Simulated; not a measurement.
# C2H6Cl2OSn: the cost of one run

Method: PBE0-D4/def2-SVP; program: unnamed code, Gaussian basis.

10 further runs of the same task are left out: 10 set aside as unsound or not needed.

### 1 The system as given

The first end: 12 atoms, charge 0, spin multiplicity 1.

Atoms are counted from 1 here; the program's logs count them from 0.

Bond lengths: Sn1–O2 1.941 Å, Sn1–C4 2.110 Å, Sn1–Cl6 2.321 Å, Sn1–Cl7 2.321 Å, O2–C3 1.412 Å, C3–H8 1.096 Å, C3–H9 1.093 Å, C3–H10 1.096 Å, C4–H5 1.089 Å, C4–H11 1.088 Å, C4–H12 1.089 Å. Angles: O2–Sn1–C4 110.1°, O2–Sn1–Cl6 106.9°, O2–Sn1–Cl7 106.9°, C4–Sn1–Cl6 113.5°, C4–Sn1–Cl7 113.5°, Cl6–Sn1–Cl7 105.5°, Sn1–O2–C3 121.2°, O2–C3–H8 111.9°, O2–C3–H9 107.6°, O2–C3–H10 112.0°, H8–C3–H9 108.3°, H8–C3–H10 108.6°, H9–C3–H10 108.3°, Sn1–C4–H5 108.0°, Sn1–C4–H11 108.9°, Sn1–C4–H12 108.8°, H5–C4–H11 110.4°, H5–C4–H12 110.4° and more.

Geometry (Å):

```xyz
12

Sn   -0.53040    0.48390    0.09908
O     0.94188   -0.77341   -0.03495
C     1.87241   -0.92454    1.01682
C    -1.70110    0.42019   -1.65565
H    -1.16117   -0.16552   -2.39859
Cl   -1.71238   -0.06101    2.02119
Cl    0.39840    2.57036    0.51471
H     2.41395    0.00608    1.22152
H     2.59684   -1.68298    0.71053
H     1.39286   -1.26072    1.94324
H    -1.85546    1.43645   -2.01367
H    -2.65582   -0.04889   -1.42442
```

The second end:

```
Sn   -0.9937    1.1284    0.1183
O     0.8348   -0.1887   -0.2102
C     1.5710   -0.9919    0.7118
C    -1.6907    0.2459   -1.5721
H     0.3965   -0.7027   -0.9153
Cl   -1.3085    0.2688    2.2683
Cl    0.3583    2.9902    0.4560
H     1.9729   -0.3177    1.4651
H     2.3922   -1.4849    0.1897
H     0.9269   -1.7288    1.1943
H    -1.8027    0.9969   -2.3591
H    -2.6568   -0.2157   -1.3470
```

### 2 The band at PBE0-D4/def2-SVP

neb/in.yaml

```yaml
crystal:
  periodic: [false, false, false]
  atoms:
    - {symbol: Sn, position_ang: [-0.530399, 0.483900, 0.099084]}
    - {symbol: O, position_ang: [0.941881, -0.773410, -0.034947]}
    - {symbol: C, position_ang: [1.872406, -0.924541, 1.016818]}
    - {symbol: C, position_ang: [-1.701099, 0.420194, -1.655650]}
    - {symbol: H, position_ang: [-1.161172, -0.165523, -2.398594]}
    - {symbol: Cl, position_ang: [-1.712380, -0.061012, 2.021191]}
    - {symbol: Cl, position_ang: [0.398396, 2.570355, 0.514707]}
    - {symbol: H, position_ang: [2.413954, 0.006080, 1.221522]}
    - {symbol: H, position_ang: [2.596836, -1.682981, 0.710528]}
    - {symbol: H, position_ang: [1.392863, -1.260722, 1.943235]}
    - {symbol: H, position_ang: [-1.855460, 1.436448, -2.013673]}
    - {symbol: H, position_ang: [-2.655824, -0.048887, -1.424420]}
basis:
  gaussian: {orbitals: def2-SVP}
hamiltonian: {xc: pbe0, dispersion: d4}
neb:
  images: 5
  climbing: true
  max_iterations: 40
  initial_path: idpp
  final_atoms:
    - {symbol: Sn, position_ang: [-0.993714, 1.128449, 0.118259]}
    - {symbol: O, position_ang: [0.834800, -0.188691, -0.210156]}
    - {symbol: C, position_ang: [1.570961, -0.991881, 0.711766]}
    - {symbol: C, position_ang: [-1.690744, 0.245942, -1.572128]}
    - {symbol: H, position_ang: [0.396509, -0.702656, -0.915265]}
    - {symbol: Cl, position_ang: [-1.308471, 0.268798, 2.268262]}
    - {symbol: Cl, position_ang: [0.358260, 2.990205, 0.456020]}
    - {symbol: H, position_ang: [1.972922, -0.317712, 1.465135]}
    - {symbol: H, position_ang: [2.392173, -1.484948, 0.189718]}
    - {symbol: H, position_ang: [0.926851, -1.728794, 1.194289]}
    - {symbol: H, position_ang: [-1.802705, 0.996875, -2.359064]}
    - {symbol: H, position_ang: [-2.656841, -0.215688, -1.347038]}
```

Command:

```console
dft run in.yaml --threads 2 --pin off --events-out ev --progress --plain --max-ram 32768MiB --backend cpu
```

**Question.** How long does this run take on 2 threads of AMD EPYC 7R13, shared host?

About 13 min.
